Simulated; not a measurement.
# Mn2Ni5AsCl2: one geometry, two states

Aim: solve Mn2Ni5AsCl2 (two films stacked) from each of its saved states, at one geometry and mesh, and see which is lowest and how they differ.

Program: an electronic-structure code. Level of theory: DFT, r2SCAN, plane waves, PAW. These are calculated values, not measurements.

### 1 Geometry

Cell: a = 6.242 Å, b = 3.607 Å, c = 6.982 Å, α = 89.86°, β = 89.86°, γ = 90.38°. Nearest neighbours (Å) of the first eight atoms: Mn1: 1 Ni at 2.40, 3 Cl at 2.44 to 2.58; Cl2: 2 Ni at 2.44 to 2.48, 3 Mn at 2.46 to 2.58; Cl3: 1 Ni at 1.87, 3 Mn at 2.44 to 2.67; Ni4: 1 Cl at 1.87, 1 As at 2.22; Ni5: 2 As at 2.23 to 2.26, 4 Ni at 2.44 to 2.54, 1 Mn at 2.52; Ni6: 1 As at 2.25, 2 Cl at 2.44 to 2.48, 3 Ni at 2.47 to 2.56, 2 Mn at 2.52 to 2.55; Ni7: 2 As at 2.18 to 2.45, 4 Ni at 2.47 to 2.59; Ni8: 3 Mn at 2.40 to 2.69, 6 Ni at 2.44 to 2.59.

As a file:

```
CELL_PARAMETERS angstrom
6.24177 -0.02089 0.00786
-0.01199 3.60702 0.00451
0.00878 0.00878 6.98248
ATOMIC_POSITIONS crystal
Mn 0.96131 0.85671 0.29150
Cl 0.79639 0.33217 0.08780
Cl 0.29763 0.86542 0.11256
Ni 0.40734 0.88065 0.86253
Ni 0.40370 0.36268 0.61641
Ni 0.84610 0.84163 0.85293
Ni 0.84977 0.32552 0.60237
Ni 0.13503 0.84832 0.59736
As 0.61744 0.87166 0.60520
Mn 0.12989 0.35173 0.88179
```

The states: A, Mn1 up, Ni6 up, Ni8 up, Mn10 up (collinear spin); B, no atom with a moment over 0.3 μB (no spin polarisation). Each run reads its own saved solution as saved_state.

### 2 Run from state A

Contents of input.yaml:

```yaml
crystal:
  lattice:
    - [6.241765, -0.020891, 0.007858]
    - [-0.011988, 3.607024, 0.004511]
    - [0.008781, 0.008784, 6.982482]
  atoms:
    - { symbol: Mn, position: [0.961314, 0.856711, 0.291501], spin: 4.5 }
    - { symbol: Cl, position: [0.796387, 0.33217, 0.087799] }
    - { symbol: Cl, position: [0.297628, 0.865419, 0.11256] }
    - { symbol: Ni, position: [0.407343, 0.880645, 0.862533], spin: 2.0 }
    - { symbol: Ni, position: [0.403705, 0.362676, 0.616409], spin: 2.0 }
    - { symbol: Ni, position: [0.846097, 0.841628, 0.852926], spin: 2.0 }
    - { symbol: Ni, position: [0.849767, 0.32552, 0.602366], spin: 2.0 }
    - { symbol: Ni, position: [0.13503, 0.848317, 0.597363], spin: 2.0 }
    - { symbol: As, position: [0.617436, 0.871659, 0.605201] }
    - { symbol: Mn, position: [0.129888, 0.351732, 0.881789], spin: 4.5 }
kpoints:
  mp_grid: { grid: [3, 5, 3], shift: [0.0, 0.0, 0.5] }
magnetization:
  spin_polarized: true
scf:
  occupations: { method: gaussian, width: 0.0424 }
  lower_state_search: "off"
  max_iter: 200
hamiltonian:
  pseudopotentials: { kind: paw }
  xc: r2scan
basis:
  ecutwfc: 500
  fft_grid_basis: typed
output:
  forces: true
  stress: true
  eigenvalues: true
  bader: true
  populations: true
  elf: true
  write_potential: true
  volumetric_format: npy
  dos:
    e_range: [-12, 8]
    de: 0.05
    projected: { site_lists: { As: [As], Cl: [Cl], Mn: [Mn], Ni: [Ni] } }
checkpoint:
  read: saved_state
```

The log of the run, shortened:

```text
Warning: RAYON_NUM_THREADS=2 ignored (pool sized by the plan → 2); use --threads N
[...]
Pseudopotentials: kind: paw
Pseudopotential: Mn, paw, valence charge 15, recommended cutoff 500 eV (meta_gga), Mn.paw
Pseudopotential: Cl, paw, valence charge 7, recommended cutoff 500 eV (meta_gga), Cl.paw
Pseudopotential: Ni, paw, valence charge 18, recommended cutoff 500 eV (meta_gga), Ni.paw
Pseudopotential: As, paw, valence charge 15, recommended cutoff 500 eV (meta_gga), As.paw
Functional definition: r2SCAN
[...]
Crystal: 10 atoms, lattice volume = 157.203 Å³
Basis set: ecut = 500 eV, 4015 PW (Γ), exchange–correlation on 192×108×216 points (64 copies of the dense FFT grid, shifted against one another)
Bands: 101, of which v1, the nominal top of the filled ones, is band 75 counted from 1 (74 counted from 0)
Symmetry: 1 space group operations
Space group: P1 (ITA 1), of the structure as read, at distance tolerance 5.4e-5 Å
Magnetic group: BNS 1.1 (UNI 1), of the structure as read, at distance tolerance 5.4e-5 Å
k-points: 23 of 45 (time reversal used)
[...]
Starting moments: Σ|m| = 19 μB on 7 of 10 sites; this step starts from the density that it was given
[...]
SCF iter   1: F=-44066.643848 eV  HF=-44065.162852 eV  |F-HF|=1.48e0  |Δ(HF+E_count)|=         —  Δρ=1.25e-2 (↑1.05e-2 ↓1.25e-2)  dr2=1.84e-2  dr2_τ=1.68e-2  dr2_m=1.51e-1  M=9.664 μB ∫|m|=10.556 μB  β_m=0.30  ethr=1.19e-5  ⟨swp⟩=3.1  Hψ=27965  notcnv=0
[...]
  atom   3  Cl    -1.39009297    -0.18896066     5.05487174
  atom   4  Ni     1.36036727    -0.34057894    -3.85063225
  atom   5  Ni    -0.42949104     0.40198055    -0.22798573
  atom   6  Ni     0.09769168    -0.13923606     0.12113305
  atom   7  Ni     0.70151705     1.28481903    -0.50903674
  atom   8  Ni     0.04869452     0.00867240     0.77968371
[...]
--- Stress (GPa, compression-positive) ---
        2.422427      -0.105849      -2.339655
       -0.105852       0.456165      -1.048696
       -2.339666      -1.048692      10.902689
  P = ⅓ Tr σ = 4.5938 GPa (45.938 kbar)
--- Band table (eV; the first three rows and the last of 46) ---
[...]
--- Löwdin populations: 10 sites ---
  site symbol       q [e]    m [muB]
     0     Mn     14.1487     4.4326
     1     Cl      7.4297     0.1011
     2     Cl      7.3425     0.0863
     3     Ni     17.7485     0.1025
     4     Ni     17.7170     0.0588
     5     Ni     17.7128     0.2681
     6     Ni     17.7356     0.0952
     7     Ni     17.8760     0.5556
     8     As     15.4887    -0.0676
     9     Mn     14.3142     4.1915
  spilling = 0.009975 (of n_electrons = 149.000000)
--- Bader charges: 10 sites ---
  site symbol  charge [e]  shift [e]    m [muB]
     0     Mn      1.0050     0.0004     4.3376
     1     Cl     -0.7342     0.0014     0.1458
     2     Cl     -0.6812     0.0055     0.1139
     3     Ni      0.0552     0.0063     0.1099
     4     Ni     -0.0394     0.0005     0.0626
     5     Ni      0.0359     0.0011     0.2900
     6     Ni     -0.0999     0.0012     0.0718
     7     Ni     -0.2050     0.0003     0.5198
     8     As     -0.2500     0.0023    -0.0481
     9     Mn      0.9137     0.0010     4.0580
  estimated error of the sums over rays = 5.2e-4 e
```

It took 2.5 min on 2 threads of an x86-64 CPU, shared host; peak memory 1.2 GiB.

### 3 What state A looks like

States per cell by energy window, from dos.tsv and pdos.tsv (tetrahedra; eV from the Fermi level):

```tsv
from	to	total	up	down	As p	Cl p	Mn d	Ni s	Ni d
-8.0	-7.0	5.30	2.75	2.55	0.18	3.66	0.27	0.39	0.32
-7.0	-6.0	5.88	2.86	3.01	0.68	3.49	0.45	0.42	0.63
-6.0	-5.0	3.46	1.39	2.08	0.79	1.27	0.21	0.44	0.60
-5.0	-4.0	4.80	2.83	1.98	1.21	0.28	0.89	0.50	1.67
-4.0	-3.0	10.39	8.87	1.50	0.25	0.36	5.37	0.42	3.58
-3.0	-2.0	14.70	7.75	6.96	0.15	0.38	1.81	0.45	11.31
-2.0	-1.0	18.93	10.33	8.60	0.19	0.45	1.32	0.26	16.17
-1.0	0.0	12.39	5.57	6.83	0.29	0.29	0.71	0.32	10.38
0.0	1.0	3.93	1.72	2.21	0.47	0.12	0.54	0.34	1.86
1.0	2.0	5.77	1.12	4.65	0.31	0.15	2.83	0.33	1.16
2.0	3.0	6.45	1.30	5.14	0.29	0.19	3.85	0.46	0.70
3.0	4.0	3.46	1.45	2.02	0.15	0.12	0.76	0.71	0.25
4.0	5.0	3.47	1.76	1.72	0.17	0.09	0.23	0.73	0.21
```

By element, from the tables in the log (a charge is positive for electrons lost):

```tsv
element	atoms	Bader charge (e)	Bader volume (Å³)	Löwdin charge (e)	Bader moment, size (μB)
Mn	2	+0.91 to +1.00	10.8 to 13.9	+0.68 to +0.85	4.06 to 4.34
Cl	2	-0.73 to -0.68	22.3 to 23.7	-0.43 to -0.34	0.11 to 0.15
Ni	5	-0.20 to +0.06	12.2 to 14.9	+0.12 to +0.29	0.06 to 0.52
As	1	-0.25	18.9	-0.49	0.05
```

Löwdin charges rest on a small set of atomic orbitals that misses 1.0 % of the electrons, so they need not add up to the cell's charge and can differ from Bader's even in sign.

The main site moments: Mn1 up, Ni6 up, Ni8 up, Mn10 up.

### 4 State B: the run

Contents of input.yaml:

```yaml
crystal:
  lattice:
    - [6.241765, -0.020891, 0.007858]
    - [-0.011988, 3.607024, 0.004511]
    - [0.008781, 0.008784, 6.982482]
  atoms:
    - { symbol: Mn, position: [0.961314, 0.856711, 0.291501] }
    - { symbol: Cl, position: [0.796387, 0.33217, 0.087799] }
    - { symbol: Cl, position: [0.297628, 0.865419, 0.11256] }
    - { symbol: Ni, position: [0.407343, 0.880645, 0.862533] }
    - { symbol: Ni, position: [0.403705, 0.362676, 0.616409] }
    - { symbol: Ni, position: [0.846097, 0.841628, 0.852926] }
    - { symbol: Ni, position: [0.849767, 0.32552, 0.602366] }
    - { symbol: Ni, position: [0.13503, 0.848317, 0.597363] }
    - { symbol: As, position: [0.617436, 0.871659, 0.605201] }
    - { symbol: Mn, position: [0.129888, 0.351732, 0.881789] }
kpoints:
  mp_grid: { grid: [3, 5, 3], shift: [0.0, 0.0, 0.5] }
magnetization:
  spin_polarized: false
scf:
  occupations: { method: gaussian, width: 0.0424 }
  lower_state_search: "off"
  max_iter: 200
hamiltonian:
  pseudopotentials: { kind: paw }
  xc: r2scan
basis:
  ecutwfc: 500
  fft_grid_basis: typed
output:
  forces: true
  stress: true
  eigenvalues: true
  populations: true
  elf: true
  write_potential: true
  volumetric_format: npy
  dos:
    e_range: [-12, 8]
    de: 0.05
    projected: { site_lists: { As: [As], Cl: [Cl], Mn: [Mn], Ni: [Ni] } }
checkpoint:
  read: saved_state
```

The log of the run, shortened:

```text
Warning: RAYON_NUM_THREADS=2 ignored (pool sized by the plan → 2); use --threads N
[...]
[... 6 set-up lines as earlier in the session ...]
[...]
Crystal: 10 atoms, lattice volume = 157.203 Å³
Basis set: ecut = 500 eV, 4015 PW (Γ), exchange–correlation on 192×108×216 points (64 copies of the dense FFT grid, shifted against one another)
Bands: 90, of which v1, the nominal top of the filled ones, is band 75 counted from 1 (74 counted from 0)
[... 1 set-up line as earlier in the session ...]
[...]
  atom   2  Cl     0.82194656     0.18331379     0.77049156
  atom   3  Cl    -2.34222633    -0.18770388     4.80071257
  atom   4  Ni     0.74482867    -0.23525773    -3.88237931
  atom   5  Ni    -0.86723666     0.35632463     0.33285274
  atom   6  Ni     0.57667742    -0.12207647     0.41773605
  atom   7  Ni     1.23279372     1.28731961    -0.47459625
  atom   8  Ni    -0.35955504     0.03733088     0.47553377
[...]
--- Stress (GPa, compression-positive) ---
       -5.208843       0.151208      -2.723245
        0.151184      -7.312804      -0.847064
       -2.723225      -0.847040       0.350313
  P = ⅓ Tr σ = -4.0571 GPa (-40.571 kbar)
--- Band table (eV; the first three rows and the last of 23) ---
[...]
--- Löwdin populations: 10 sites ---
  site symbol       q [e]
     0     Mn     14.5074
     1     Cl      7.3106
     2     Cl      7.2217
     3     Ni     17.6598
     4     Ni     17.6643
     5     Ni     17.6374
     6     Ni     17.6717
     7     Ni     17.7751
     8     As     15.4556
     9     Mn     14.6330
  spilling = 0.009822 (of n_electrons = 149.000000)
```

It took 34 s on 2 threads of an x86-64 CPU, shared host; peak memory 0.95 GiB.

### 5 State B: levels and charges

Counts of states in windows (eV from the Fermi level; tetrahedra), total and projected:

```tsv
from	to	total	As p	Cl p	Mn d	Ni s	Ni d
-8.0	-7.0	4.33	0.18	2.83	0.12	0.46	0.31
-7.0	-6.0	6.14	0.68	3.87	0.25	0.42	0.64
-6.0	-5.0	5.06	0.85	2.53	0.25	0.43	0.82
-5.0	-4.0	4.06	1.25	0.36	0.14	0.48	1.58
-4.0	-3.0	4.89	0.12	0.10	0.45	0.52	3.40
-3.0	-2.0	15.57	0.20	0.33	1.76	0.39	12.30
-2.0	-1.0	19.72	0.22	0.34	2.43	0.25	15.95
-1.0	0.0	16.65	0.22	0.32	6.12	0.27	9.22
0.0	1.0	11.52	0.56	0.43	6.40	0.29	3.30
1.0	2.0	2.89	0.27	0.17	1.12	0.25	0.57
2.0	3.0	3.03	0.29	0.13	0.38	0.66	0.43
3.0	4.0	2.54	0.15	0.09	0.13	0.69	0.22
4.0	5.0	2.84	0.15	0.08	0.08	0.66	0.17
```

Gathered by element (positive charge: electrons given up):

```tsv
element	atoms	Löwdin charge (e)
Mn	2	+0.37 to +0.49
Cl	2	-0.31 to -0.22
Ni	5	+0.23 to +0.36
As	1	-0.45
```

Löwdin charges rest on a small set of atomic orbitals that misses 1.0 % of the electrons, so they need not add up to the cell's charge and can differ from Bader's even in sign.

### 6 Results

```tsv
state	free energy (meV/atom)	largest site moment (μB)	size of the net moment (μB/cell)	gap (eV)	pressure (GPa)	largest force (eV/Å)	SCF cycles
A	0.0	4.06	9.66	metal	4.6	5.25	21
B	586.7	–	–	metal	-4.1	5.34	12
```

**Reading.** State A lies lowest, 586.7 meV per atom under state B. The atoms are far from rest (forces to 5.3 eV/Å), so order and character hold for this geometry alone. At the same volume their pressures differ by 8.7 GPa, the state with the larger moments having the higher pressure, so it wants the larger volume. Not all runs allow spin: where it is off, the gap in energy is mostly the cost of forbidding moments, not two ends of one search.

